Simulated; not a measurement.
**Br (diamond type): a single-point run**

Aim: a sound single-point run of Br (diamond type). The structure is shown as the input types it.

Program: an electronic-structure code. Level of theory: DFT, LDA, all-electron PAW with datasets made for the crystal, scalar-relativistic. These are calculated values, not measurements.

## (1) The starting structure

The structure is cubic, space group Fd-3m (No. 227). Conventional cell: a = 5.828 Å, b = 5.828 Å, c = 5.828 Å, α = 90.00°, β = 90.00°, γ = 90.00°. Br (site symmetry -43m) has 4 Br at 2.52 Å in its first shell of neighbours.

Structure file:

```xyz
2
Lattice="0.0000 2.9140 2.9140 2.9140 0.0000 2.9140 2.9140 2.9140 0.0000" Properties=species:S:1:pos:R:3 pbc="T T T"
Br   -0.7285   -0.7285   -0.7285
Br    0.7285    0.7285    0.7285
```

## (2) The run

input.yaml

```yaml
crystal:
  lattice:
    - [0.0, 2.9139857676, 2.9139857676]
    - [2.9139857676, 0.0, 2.9139857676]
    - [2.9139857676, 2.9139857676, 0.0]
  atoms:
    - { symbol: Br, position: [-0.125, -0.125, -0.125] }
    - { symbol: Br, position: [0.125, 0.125, 0.125] }
kpoints:
  mp_grid: { grid: [11, 11, 11] }
scf:
  occupations: { method: fermi_dirac, width: 0.08 }
  max_iter: 100
hamiltonian:
  xc: lda
  pseudopotentials: { kind: all_electron, datasets: crystal }
output:
  forces: true
  stress: true
  eigenvalues: true
ENCUT: 0.3
```

On the command line:

```console
dft run input.yaml --threads 1 --pin off --max-ram 2048MiB --backend cpu --events-out ev --progress --plain --runs-dir out
```

The log of the run:

```text
Error: YAML parse error: error: line 21 column 1: unknown field `ENCUT`, expected one of crystal, accuracy, basis, kpoints, hamiltonian, magnetization, projection, total_charge, correlation, batch, efield, external_charges, scf, relax, neb, saddle, md, ramp, phonons, dielectric, real_time, elastic, magnetic_configurations, gw, evaluate, workflow, output, checkpoint, execution
  --> <input>:21:1
   |
19 |   stress: true
20 |   eigenvalues: true
21 | ENCUT: 0.3
   | ^ unknown field `ENCUT`, expected one of crystal, accuracy, basis, kpoints, hamiltonian, magnetization, projection, total_charge, correlation, batch, efield, external_charges, scf, relax, neb, saddle, md, ramp, phonons, dielectric, real_time, elastic, magnetic_configurations, gw, evaluate, workflow, output, checkpoint, execution
```

Wall time 0.02 s (1 thread of AMD EPYC 9R45 (Zen 5), shared host); peak memory 0.03 GiB.

## (3) What went wrong

The program refused the input before any cycle. Its message: «line 21 column 1: unknown field `ENCUT`, expected one of crystal, accuracy, basis, kpoints, hamiltonian, magnetization, ...»

In the input, ENCUT is 0.3. The key belongs to a different code's input format, or to another block.

The cure: delete ENCUT.

## (4) The mended run

Besides the cure, the input differs in scf.max_iter.

input.yaml: that of step 2 with these lines changed.

```diff
@@ -12,3 +12,2 @@
   occupations: { method: fermi_dirac, width: 0.08 }
-  max_iter: 100
 hamiltonian:
@@ -20,2 +19 @@
   eigenvalues: true
-ENCUT: 0.3
```

On the command line:

```console
dft run input.yaml --threads 1 --pin off --max-ram 2048MiB --backend cpu --events-out ev --progress --plain --runs-dir out
```

Excerpt of the output:

```text
[...]
Basis set: ecut = 200 eV, 331 PW (Γ)
[...]
k-points: 56 of 1331
[...]
SCF iter   1: F=—  HF=-141669.114933 eV  |F-HF|=—  |Δ(HF+E_count)|=         —  Δρ=1.28e-2  dr2=6.14e-2  ethr=5.19e-4  ⟨swp⟩=3.6  Hψ=4365  notcnv=0
preconditioner: auto → Kerker (q_TF=auto, 2.211 Å⁻¹)  [metal: Δε(μ)=0.061 eV  Ē_g=12.868 eV  σ=0.080 eV  W_gap=0.19  n_scr=14 (ndim 8)  ℏωp=19.8 eV  f_vac=0.009  D(μ)=2.10/eV (n_scr^D=14)]
SCF iter   2: F=—  HF=-141669.107836 eV  |F-HF|=—  |Δ(HF+E_count)|=   7.10e-3  Δρ=7.45e-3  dr2=2.21e-2  ethr=4.39e-4  ⟨swp⟩=2.0  Hψ=1058  notcnv=0
[...]
SCF iter   7: F=—  HF=-141669.100448 eV  |F-HF|=—  |Δ(HF+E_count)|=   2.20e-7  Δρ=9.35e-6  dr2=6.93e-8  ethr=5.87e-9  ⟨swp⟩=2.0  Hψ=1060  notcnv=0
SCF iter   8: F=-141669.100448 eV  HF=-141669.100448 eV  |F-HF|=4.66e-10  |Δ(HF+E_count)|=   1.59e-8  Δρ=1.60e-6  dr2=9.77e-10  ethr=4.95e-10  ⟨swp⟩=2.7  Hψ=1098  notcnv=0
[...]
SCF converged after 8 iterations
Free energy (F): -141669.100441 eV
[...]
E sigma→0 (E₀):  -141669.077713 eV
[...]
Fermi energy:    8.976951 eV
[...]
  P = ⅓ Tr σ = 24.9194 GPa (249.194 kbar)
[...]
```

It took 1.8 s on 1 thread of AMD EPYC 9R45 (Zen 5), shared host; peak memory 0.38 GiB.

## (5) Results

| quantity | value |
| --- | --- |
| first try | refused |
| cause | a key that the program doesn't have there |
| second try | converged, 8 SCF cycles |
| total energy | -141669.1004 eV |
| pressure | 24.92 GPa |
| gap on the mesh | none (metal on this mesh) |
| largest force | 0.000 eV/Å |

In words: The second try converges in 8 SCF cycles. The structure is not at rest: the sound run finds 25 GPa, so these are no properties of the relaxed crystal. 
